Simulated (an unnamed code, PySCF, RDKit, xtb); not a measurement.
# InSiNH5Cl3: which of the isomers drawn lies lowest?, part 2 of 2

Which of a sample of isomers of InSiNH5Cl3 is the most stable in the gas at 298.15 K, and what are its properties? The sample is small against all isomers, and the most stable one of this formula need not be in it.

xtb, the unnamed code and PySCF; isolated molecules.

## (9) Zero-point energy and free-energy terms

As xtb prints them, at 298.15 K, with its own treatment of low modes:

| label | SMILES | spin | lowest mode (cm⁻¹) | zero-point (kcal/mol) | G − E (kcal/mol) |
| --- | --- | --- | --- | --- | --- |
| c755a | [NH3][In]([Cl])([Cl])[SiH2][Cl] ‡ | singlet | 17 | 34.1 | 7.7 |
| c059b | [SiH3][NH2][In]([Cl])([Cl])[Cl] ‡ | singlet | 15i | 32.9 | 7.0 |
| c492a | [NH3][SiH2][In]([Cl])([Cl])[Cl] ‡ | singlet | 67 | 34.9 | 10.4 |

‡ marks the bonded skeleton alone, with all bonds drawn single: no Lewis structure was assigned that passes a check against the bond lengths.

c059b keeps an imaginary mode, a small one that points to a nearly free motion; the harmonic terms are rough for it.

## (10) Last filter: a higher level

Single points at CCSD(T)/def2-SVP + MP2/def2-TZVPP - MP2/def2-SVP on the refined geometries decide the order.

c755a, CCSD(T)/def2-SVP:

Contents of input.yaml:

```yaml
crystal:
  periodic: [false, false, false]
  atoms:
    - {symbol: Cl, position_ang: [-0.591038, -1.347570, -1.671138]}
    - {symbol: Cl, position_ang: [2.997348, -2.635836, -0.651336]}
    - {symbol: Cl, position_ang: [1.160673, 1.146805, 2.655297]}
    - {symbol: In, position_ang: [1.323423, -0.985169, -0.312341]}
    - {symbol: N, position_ang: [0.417869, -2.020391, 1.545276]}
    - {symbol: Si, position_ang: [1.863696, 1.318087, 0.673678]}
    - {symbol: H, position_ang: [0.965345, -2.851495, 1.771653]}
    - {symbol: H, position_ang: [-0.537980, -2.309423, 1.333893]}
    - {symbol: H, position_ang: [0.406940, -1.394285, 2.353509]}
    - {symbol: H, position_ang: [3.314927, 1.648278, 0.759101]}
    - {symbol: H, position_ang: [1.137531, 2.463373, 0.054755]}
basis:
  gaussian:
    orbitals: def2-SVP
magnetization:
  spin_polarized: false
correlation:
  method: ccsd_t
  frozen_orbitals: {Si: 5, H: 0, In: 4, "N": 1, Cl: 5}
```

Started as:

```bash
$ dft run input.yaml --threads 2 --pin off --max-ram 6090MiB --events-out events.jsonl --progress --plain --runs-dir runs
```

The program printed, cut to the lines that bear on the results:

```text
Warning: RAYON_NUM_THREADS=2 ignored (pool sized by the plan → 2); use --threads N
Functional definition: HF
  name "HF"
[...]
1387 factors; integrals over basis functions are off by at most 1.2e-3 eV
[...]
mean field -52072.89797353 eV, -1913.6437042494 hartree, gradient 2.8e-6 eV, S^2 0.000000; 0 other end points of the search recorded, 0 dependent functions left out
25 core orbitals not correlated: weight in the atoms' cores, before any rotation towards them, 1.000 or more for the frozen orbitals, at most 0.000 for the correlated occupied ones
reference -52072.89797353 eV, -1913.6437042494 hartree; 24, 24 occupied and 88, 88 virtual orbitals, 1387 factors
second order -20.63481912 eV of doubles, -0.00000000 eV of singles
cycle   1  -21.98493797 eV  change    -1.4e0 eV  update   9.7e-2
[...]
cycle   8  -22.57125402 eV  change   -8.8e-6 eV  update   3.0e-5
perturbative correction -0.53167154 eV, -0.0195385688 hartree
Total energy: -52096.00089909 eV, -1914.4927211040 hartree
```

Run time: 35 s. Hardware: 2 threads of Arm Neoverse V2, shared host; peak memory 0.88 GiB.

## (11) c755a at MP2/def2-TZVPP

input.yaml, as its differences from that of step 10:

```diff
@@ -16,7 +16,5 @@
   gaussian:
-    orbitals: def2-SVP
-magnetization:
-  spin_polarized: false
+    orbitals: def2-TZVPP
 correlation:
-  method: ccsd_t
+  method: mp2
   frozen_orbitals: {Si: 5, H: 0, In: 4, "N": 1, Cl: 5}
```

Started as:

```bash
$ dft run input.yaml --threads 2 --pin off --max-ram 6090MiB --events-out events.jsonl --progress --plain --runs-dir runs
```

The program printed:

```text
Warning: RAYON_NUM_THREADS=2 ignored (pool sized by the plan → 2); use --threads N
Functional definition: HF
  name "HF"
  exchange = exact_x
  correlation = 0
2038 factors; integrals over basis functions are off by at most 1.1e-3 eV
mean field evaluation 1: about -52086.8138 eV, gradient 3.5e1 eV
mean field evaluation 2: about -52086.9666 eV, gradient 3.5e1 eV
mean field evaluation 4: about -52090.4570 eV, gradient 3.2e0 eV
mean field evaluation 8: about -52090.5142 eV, gradient 2.6e-1 eV
mean field -52090.51453034 eV, -1914.2911007710 hartree, gradient 2.9e-6 eV, S^2 0.000000; 0 other end points of the search recorded, 0 dependent functions left out
25 core orbitals not correlated: weight in the atoms' cores, before any rotation towards them, 1.000 or more for the frozen orbitals, at most 0.000 for the correlated occupied ones
reference -52090.51453034 eV, -1914.2911007710 hartree; 24, 24 occupied and 270, 270 virtual orbitals, 2038 factors
second order -32.64592242 eV of doubles, -0.00000000 eV of singles
Total energy: -52123.16045275 eV, -1915.4908162916 hartree
```

It took 16 s on 2 threads of Arm Neoverse V2, shared host; peak memory 1.1 GiB.

## (12) c059b at CCSD(T)/def2-SVP

Contents of input.yaml:

```yaml
crystal:
  periodic: [false, false, false]
  atoms:
    - symbol: Cl
      position_ang: [1.213803, -1.521698, -1.194394]
    - symbol: Cl
      position_ang: [-0.452417, -2.714030, 2.276570]
    - symbol: Cl
      position_ang: [1.904511, 0.536860, 2.201482]
    - symbol: In
      position_ang: [0.617597, -1.037970, 1.026369]
    - symbol: N
      position_ang: [-1.213967, 0.279208, 0.538261]
    - symbol: Si
      position_ang: [-2.101986, 0.954657, 1.965279]
    - symbol: H
      position_ang: [-1.116782, 1.785596, 2.699355]
    - symbol: H
      position_ang: [-2.567996, -0.217980, 2.744821]
    - symbol: H
      position_ang: [-3.248164, 1.773808, 1.478075]
    - symbol: H
      position_ang: [-0.847667, 1.010097, -0.077448]
    - symbol: H
      position_ang: [-1.807348, -0.313429, -0.048386]
basis:
  gaussian:
    orbitals: def2-SVP
magnetization:
  spin_polarized: false
correlation:
  method: ccsd_t
  frozen_orbitals: {Si: 5, H: 0, In: 4, "N": 1, Cl: 5}
```

Started as:

```bash
$ dft run input.yaml --threads 2 --pin off --max-ram 6090MiB --events-out events.jsonl --progress --plain --runs-dir runs
```

The program printed, cut to the lines that bear on the results:

```text
Warning: RAYON_NUM_THREADS=2 ignored (pool sized by the plan → 2); use --threads N
Functional definition: HF
  name "HF"
[...]
1382 factors; integrals over basis functions are off by at most 1.1e-3 eV
[...]
mean field -52073.16755847 eV, -1913.6536113131 hartree, gradient 1.7e-6 eV, S^2 0.000000; 0 other end points of the search recorded, 0 dependent functions left out
25 core orbitals not correlated: weight in the atoms' cores, before any rotation towards them, 1.000 or more for the frozen orbitals, at most 0.000 for the correlated occupied ones
reference -52073.16755847 eV, -1913.6536113131 hartree; 24, 24 occupied and 88, 88 virtual orbitals, 1382 factors
second order -20.60401483 eV of doubles, -0.00000000 eV of singles
cycle   1  -21.90376347 eV  change    -1.3e0 eV  update   9.7e-2
[...]
cycle   8  -22.50419112 eV  change   -2.4e-5 eV  update   3.0e-5
perturbative correction -0.52238803 eV, -0.0191974059 hartree
Total energy: -52096.19413762 eV, -1914.4998224888 hartree
```

It took 35 s on 2 threads of Arm Neoverse V2, shared host; peak memory 0.89 GiB.

## (13) Free energies and the winner

Energies in kcal/mol from c059b; G adds the thermal terms to the CCSD(T)/def2-SVP + MP2/def2-TZVPP - MP2/def2-SVP energy. The columns left of the relaxed level are at the tight-binding geometries.

| label | SMILES | spin | GFN2-xTB | HF/STO-3G | r2SCAN-D4/def2-SVP | PBE0-D4/def2-SVP | HF/def2-SVP | MP2/def2-SVP | CCSD(T)/def2-SVP + MP2/def2-TZVPP - MP2/def2-SVP | G | share at equilibrium | T1 |
| --- | --- | --- | --- | --- | --- | --- | --- | --- | --- | --- | --- | --- |
| c059b | [SiH3][NH2][In]([Cl])([Cl])[Cl] ‡ | singlet | 0.0 | 0.0 | 0.0 | 0.0 | 0.0 | 0.0 | 0.0 | 0.0 | 99.4 % | 0.009 |
| c755a | [NH3][In]([Cl])([Cl])[SiH2][Cl] ‡ | singlet | 12.5 | 30.5 | 2.3 | -1.7 | 6.2 | 5.5 | 2.3 | 3.0 | 0.6 % | 0.009 |
| c492a | [NH3][SiH2][In]([Cl])([Cl])[Cl] ‡ | singlet | 17.1 | 29.3 | 5.8 | 3.9 | 16.3 | 12.8 | 11.1 | 14.4 | < 0.1 % | 0.010 |

‡ marks the bonded skeleton alone, with all bonds drawn single: no Lewis structure was assigned that passes a check against the bond lengths.

Lowest found: c059b, `[SiH3][NH2][In]([Cl])([Cl])[Cl]` ‡, a singlet. Bond lengths: Cl1–In4 2.350 Å, Cl2–In4 2.349 Å, Cl3–In4 2.349 Å, In4–N5 2.308 Å, N5–Si6 1.811 Å, Si6–H7 1.483 Å, Si6–H8 1.483 Å, Si6–H9 1.491 Å, N5–H10 1.023 Å, N5–H11 1.023 Å. Some angles: Cl1–In4–Cl2 118.1°, Cl1–In4–Cl3 118.2°, Cl1–In4–N5 96.8°, Cl2–In4–Cl3 117.5°, Cl2–In4–N5 99.1°, Cl3–In4–N5 99.1°, In4–N5–Si6 115.8°, In4–N5–H10 104.5°, In4–N5–H11 104.5°, Si6–N5–H10 112.5°.

```xyz
11

Cl    1.2138   -1.5217   -1.1944
Cl   -0.4524   -2.7140    2.2766
Cl    1.9045    0.5369    2.2015
In    0.6176   -1.0380    1.0264
N    -1.2140    0.2792    0.5383
Si   -2.1020    0.9547    1.9653
H    -1.1168    1.7856    2.6994
H    -2.5680   -0.2180    2.7448
H    -3.2482    1.7738    1.4781
H    -0.8477    1.0101   -0.0774
H    -1.8073   -0.3134   -0.0484
```

‡ marks the bonded skeleton alone, with all bonds drawn single: no Lewis structure was assigned that passes a check against the bond lengths.

## (14) Density, orbitals and dipole (PBE0/def2-SVPD)

input.yaml, as its differences from that of step 12:

```diff
@@ -26,8 +26,5 @@
 basis:
-  gaussian:
-    orbitals: def2-SVP
-magnetization:
-  spin_polarized: false
-correlation:
-  method: ccsd_t
-  frozen_orbitals: {Si: 5, H: 0, In: 4, "N": 1, Cl: 5}
+  gaussian: {orbitals: def2-SVPD}
+output: {forces: true, orbitals: {seedname: orbitals}}
+total_charge: 0
+hamiltonian: {xc: pbe0}
```

Started as:

```bash
$ dft run input.yaml --threads 2 --pin off --max-ram 6090MiB --events-out events.jsonl --progress --plain --runs-dir runs
```

The program printed, cut to the lines that bear on the results:

```text
Warning: RAYON_NUM_THREADS=2 ignored (pool sized by the plan → 2); use --threads N
Functional definition: PBE0
  name "PBE0"
[...]
1980 factors; integrals over basis functions are off by at most 9.0e-4 eV
[...]
mean field -52164.26679329 eV, -1917.0014464433 hartree, gradient 8.2e-5 eV, S^2 0.000000; 0 other end points of the search recorded, 0 dependent functions left out
[...]
reference -52164.26684012 eV, -1917.0014481643 hartree; 49, 49 occupied and 148, 148 virtual orbitals, 1980 factors
Total energy: -52164.26684012 eV, -1917.0014481643 hartree
Atom 0 at     1.213803    -1.521698    -1.194394 Å, force     0.049272    -0.039751    -0.176470 eV/Å
Atom 1 at    -0.452417    -2.714030     2.276570 Å, force    -0.068639    -0.150486     0.090655 eV/Å
Atom 2 at     1.904511     0.536860     2.201482 Å, force     0.123674     0.114752     0.084562 eV/Å
Atom 3 at     0.617597    -1.037970     1.026369 Å, force    -0.099716     0.071906    -0.015148 eV/Å
Atom 4 at    -1.213967     0.279208     0.538261 Å, force     0.042791    -0.035125    -0.182378 eV/Å
Atom 5 at    -2.101986     0.954657     1.965279 Å, force    -0.064128     0.048978     0.110744 eV/Å
Atom 6 at    -1.116782     1.785596     2.699355 Å, force    -0.020203     0.001249    -0.006747 eV/Å
Atom 7 at    -2.567996    -0.217980     2.744821 Å, force    -0.007761     0.018612    -0.007158 eV/Å
Atom 8 at    -3.248164     1.773808     1.478075 Å, force     0.017042    -0.012596    -0.012411 eV/Å
Atom 9 at    -0.847667     1.010097    -0.077448 Å, force    -0.028405    -0.067088     0.058349 eV/Å
Atom 10 at    -1.807348    -0.313429    -0.048386 Å, force     0.056073     0.049549     0.056002 eV/Å
Dipole moment:    -1.001266     0.721993    -0.177676 e Å
```

Run time: 11 s. Hardware: 2 threads of Arm Neoverse V2, shared host; peak memory 0.75 GiB.

## (15) Electronic excitations (TD-PBE0/def2-SVPD)

An in-house driver calls PySCF's response routines at TD-PBE0/def2-SVPD; it has no typed input.

The program printed:

```text
coarse grid: 50928 points
cycle   1  E = -1914.5120717701  dE = -1.917e+01  |g| = 2.582e+00  |ddm| = 1.686e+01
cycle   2  E = -1844.5966428395  dE =  6.992e+01  |g| = 1.021e+01  |ddm| = 7.166e+01
cycle   3  E = -1916.8727669282  dE = -7.228e+01  |g| = 6.353e-01  |ddm| = 7.409e+01
cycle   4  E = -1916.8783970496  dE = -5.630e-03  |g| = 6.377e-01  |ddm| = 2.070e+00
cycle   5  E = -1916.9974646417  dE = -1.191e-01  |g| = 1.173e-01  |ddm| = 1.037e+00
cycle   6  E = -1917.0011872511  dE = -3.723e-03  |g| = 3.656e-02  |ddm| = 2.425e-01
cycle   7  E = -1917.0014306054  dE = -2.434e-04  |g| = 1.742e-02  |ddm| = 6.335e-02
cycle   8  E = -1917.0015046010  dE = -7.400e-05  |g| = 2.442e-03  |ddm| = 2.626e-02
cycle   9  E = -1917.0015060610  dE = -1.460e-06  |g| = 6.777e-04  |ddm| = 4.571e-03
final grid: 99064 points
cycle  10  E = -1917.0014857414  dE = -1.326e-07  |g| = 6.249e-04  |ddm| = 6.209e-03
cycle  11  E = -1917.0014857320  dE =  9.361e-09  |g| = 6.628e-04  |ddm| = 2.413e-03
cycle  12  E = -1917.0014858571  dE = -1.251e-07  |g| = 8.164e-05  |ddm| = 1.217e-03
cycle  13  E = -1917.0014858591  dE = -2.038e-09  |g| = 1.108e-05  |ddm| = 1.465e-04
cycle  14  E = -1917.0014858592  dE = -2.410e-11  |g| = 5.166e-06  |ddm| = 2.155e-05
converged SCF energy = -1917.0014858592

Static polarisability (au): isotropic 113.133, principal 105.942 112.667 120.789

Singlet excitations
state   eV       nm        f      main configurations
  1   5.3880    230.1   0.00002   H->L 0.98
  2   5.5285    224.3   0.00209   H-3->L 0.54, H-1->L 0.43
  3   5.5526    223.3   0.00631   H-4->L 0.58, H-2->L 0.40
  4   5.6192    220.6   0.06338   H-1->L 0.53, H-3->L 0.42
  5   5.6219    220.5   0.05768   H-2->L 0.56, H-4->L 0.39
  6   5.7398    216.0   0.08192   H-5->L 0.97
  7   6.9013    179.7   0.00006   H->L+1 0.96
  8   6.9647    178.0   0.02354   H-1->L+1 0.54, H-7->L 0.32, H-3->L+1 0.10

Triplet excitations (Tamm-Dancoff, eV): 5.0835 5.1524 5.1543
```

The roots found:

| excited state | energy (eV) | strength |
| --- | --- | --- |
| 1 | 5.388 | 0.0000 |
| 2 | 5.529 | 0.0021 |
| 3 | 5.553 | 0.0063 |
| 4 | 5.619 | 0.0634 |
| 5 | 5.622 | 0.0577 |
| 6 | 5.740 | 0.0819 |
| 7 | 6.901 | 0.0001 |
| 8 | 6.965 | 0.0235 |

## (16) The cation at the same geometry (PBE0/def2-SVPD)

input.yaml, as its differences from that of step 14:

```diff
@@ -26,5 +26,9 @@
 basis:
-  gaussian: {orbitals: def2-SVPD}
-output: {forces: true, orbitals: {seedname: orbitals}}
-total_charge: 0
-hamiltonian: {xc: pbe0}
+  gaussian:
+    orbitals: def2-SVPD
+total_charge: 1
+magnetization:
+  spin_polarized: true
+  initial_magnetization: 1
+hamiltonian:
+  xc: {name: PBE0}
```

Started as:

```bash
$ dft run input.yaml --threads 2 --pin off --max-ram 6090MiB --events-out events.jsonl --progress --plain --runs-dir runs
```

The program printed, cut to the lines that bear on the results:

```text
Warning: RAYON_NUM_THREADS=2 ignored (pool sized by the plan → 2); use --threads N
Functional definition: PBE0
  name "PBE0"
[...]
1980 factors; integrals over basis functions are off by at most 9.0e-4 eV
[...]
mean field -52153.66492812 eV, -1916.6118350847 hartree, gradient 6.5e-6 eV, S^2 0.754605; 10 other end points of the search recorded, 0 dependent functions left out
reference -52153.66497880 eV, -1916.6118369469 hartree; 49, 48 occupied and 148, 149 virtual orbitals, 1980 factors
Total energy: -52153.66497880 eV, -1916.6118369469 hartree
```

Wall time 3.3 min (2 threads of Arm Neoverse V2, shared host); peak memory 1.6 GiB.

Difference from the parent: 10.60 eV.

## (17) The anion at the same geometry (PBE0/def2-SVPD)

Contents of input.yaml:

```yaml
crystal:
  periodic: [false, false, false]
  atoms:
    - {symbol: Cl, position_ang: [1.213803, -1.521698, -1.194394]}
    - {symbol: Cl, position_ang: [-0.452417, -2.714030, 2.276570]}
    - {symbol: Cl, position_ang: [1.904511, 0.536860, 2.201482]}
    - {symbol: In, position_ang: [0.617597, -1.037970, 1.026369]}
    - {symbol: "N", position_ang: [-1.213967, 0.279208, 0.538261]}
    - {symbol: Si, position_ang: [-2.101986, 0.954657, 1.965279]}
    - {symbol: H, position_ang: [-1.116782, 1.785596, 2.699355]}
    - {symbol: H, position_ang: [-2.567996, -0.217980, 2.744821]}
    - {symbol: H, position_ang: [-3.248164, 1.773808, 1.478075]}
    - {symbol: H, position_ang: [-0.847667, 1.010097, -0.077448]}
    - {symbol: H, position_ang: [-1.807348, -0.313429, -0.048386]}
basis:
  gaussian:
    orbitals: def2-SVPD
total_charge: -1
magnetization:
  spin_polarized: true
  initial_magnetization: 1
hamiltonian:
  xc: pbe0
scf:
  lower_state_search: off
```

Started as:

```bash
$ dft run input.yaml --threads 2 --pin off --max-ram 6090MiB --events-out events.jsonl --progress --plain --runs-dir runs
```

The program printed, cut to the lines that bear on the results:

```text
Warning: RAYON_NUM_THREADS=2 ignored (pool sized by the plan → 2); use --threads N
Functional definition: PBE0
  name "PBE0"
[...]
1980 factors; integrals over basis functions are off by at most 9.0e-4 eV
[...]
mean field -52164.88186530 eV, -1917.0240499230 hartree, gradient 8.3e-6 eV, S^2 0.751338; 0 other end points of the search recorded, 0 dependent functions left out
reference -52164.88191407 eV, -1917.0240517150 hartree; 50, 49 occupied and 147, 148 virtual orbitals, 1980 factors
Total energy: -52164.88191407 eV, -1917.0240517150 hartree
Checks for a lower state left out: stability, starts, cluster_reference, orbital_swaps, neighbouring_geometries, increment
```

It took 11 s on 2 threads of Arm Neoverse V2, shared host; peak memory 0.79 GiB.

Parent less the species with the added electron: 0.62 eV.

## (18) The triplet at the same geometry (PBE0/def2-SVPD)

input.yaml, as its differences from that of step 17:

```diff
@@ -17,9 +17,6 @@
     orbitals: def2-SVPD
-total_charge: -1
 magnetization:
   spin_polarized: true
-  initial_magnetization: 1
+  initial_magnetization: 2
 hamiltonian:
-  xc: pbe0
-scf:
-  lower_state_search: off
+  xc: {name: PBE0}
```

Started as:

```bash
$ dft run input.yaml --threads 2 --pin off --max-ram 6090MiB --events-out events.jsonl --progress --plain --runs-dir runs
```

The program printed:

```text
Warning: RAYON_NUM_THREADS=2 ignored (pool sized by the plan → 2); use --threads N
Functional definition: PBE0
  name "PBE0"
  parameter a = 0.25
  parameter kappa = 0.804
  parameter beta = 0.06672455060314922
  exchange = (1 - a)*pbe_x(kappa = kappa, mu = beta*pi^2/3) + a*exact_x
  correlation = pbe_c(beta = beta)
1980 factors; integrals over basis functions are off by at most 9.0e-4 eV
mean field evaluation 1: about -52154.5809 eV, gradient 3.3e1 eV
mean field evaluation 2: about -52141.0690 eV, gradient 5.7e1 eV
mean field evaluation 4: about -52158.8400 eV, gradient 4.1e0 eV
mean field evaluation 8: about -52159.0048 eV, gradient 7.7e-1 eV
mean field evaluation 16: about -52159.0100 eV, gradient 1.1e-2 eV
mean field evaluation 32: about -52159.0101 eV, gradient 2.0e-6 eV
mean field evaluation 64: about -52158.9446 eV, gradient 6.2e-1 eV
mean field evaluation 96: about -52158.9728 eV, gradient 5.0e-3 eV
mean field evaluation 128: about -52158.9721 eV, gradient 1.2e-1 eV
```

Run time: 7.2 min. Hardware: 2 threads of Arm Neoverse V2, shared host.

The run was cut off at its time limit.

## (19) Outcome

This closing draws on all 2 parts.

| quantity | value |
| --- | --- |
| lowest structure found | [SiH3][NH2][In]([Cl])([Cl])[Cl] ‡, singlet |
| next finalist | [NH3][In]([Cl])([Cl])[SiH2][Cl] ‡, singlet, 3.0 kcal/mol higher in G |
| share at equilibrium, among the finalists | 99.4 % |
| funnel | 15 starts, 13 minima at GFN2-xTB from these starts (16 with those found later), 8 screening runs, 1 rescued, 4 relaxed, 3 ranked |
| dipole moment (PBE0/def2-SVPD) | 5.99 D |
| HOMO energy (PBE0/def2-SVPD) | -8.79 eV |
| LUMO energy (PBE0/def2-SVPD) | -2.08 eV |
| HOMO–LUMO gap (PBE0/def2-SVPD) | 6.71 eV |
| lowest excitation (TD-PBE0/def2-SVPD) | 5.39 eV (f = 0.000) |
| lowest triplet excitation, same level, Tamm-Dancoff | 5.08 eV |
| vertical ionisation energy | 10.60 eV |
| vertical electron affinity | 0.62 eV |

**Reading.** The search ends on `[SiH3][NH2][In]([Cl])([Cl])[Cl]` ‡. The margin, 3.0 kcal/mol, is modest. GFN2-xTB, HF/STO-3G, r2SCAN-D4/def2-SVP, HF/def2-SVP and MP2/def2-SVP already put its bonding pattern lowest among the structures in one piece; PBE0-D4/def2-SVP favours the singlet [NH3][In]([Cl])([Cl])[SiH2][Cl] ‡. Spin-orbit coupling, which matters for elements this heavy, is left out. Lowest found is not proven lowest: the search is finite, and each finalist counts with one conformer. Only 9 drawn patterns were tried, so whole families of isomers are missing, and the result ranks this sample alone. The lowest isomer need not be the one that is made and kept in a bottle, which depends on barriers.

‡ marks the bonded skeleton alone, with all bonds drawn single: no Lewis structure was assigned that passes a check against the bond lengths.
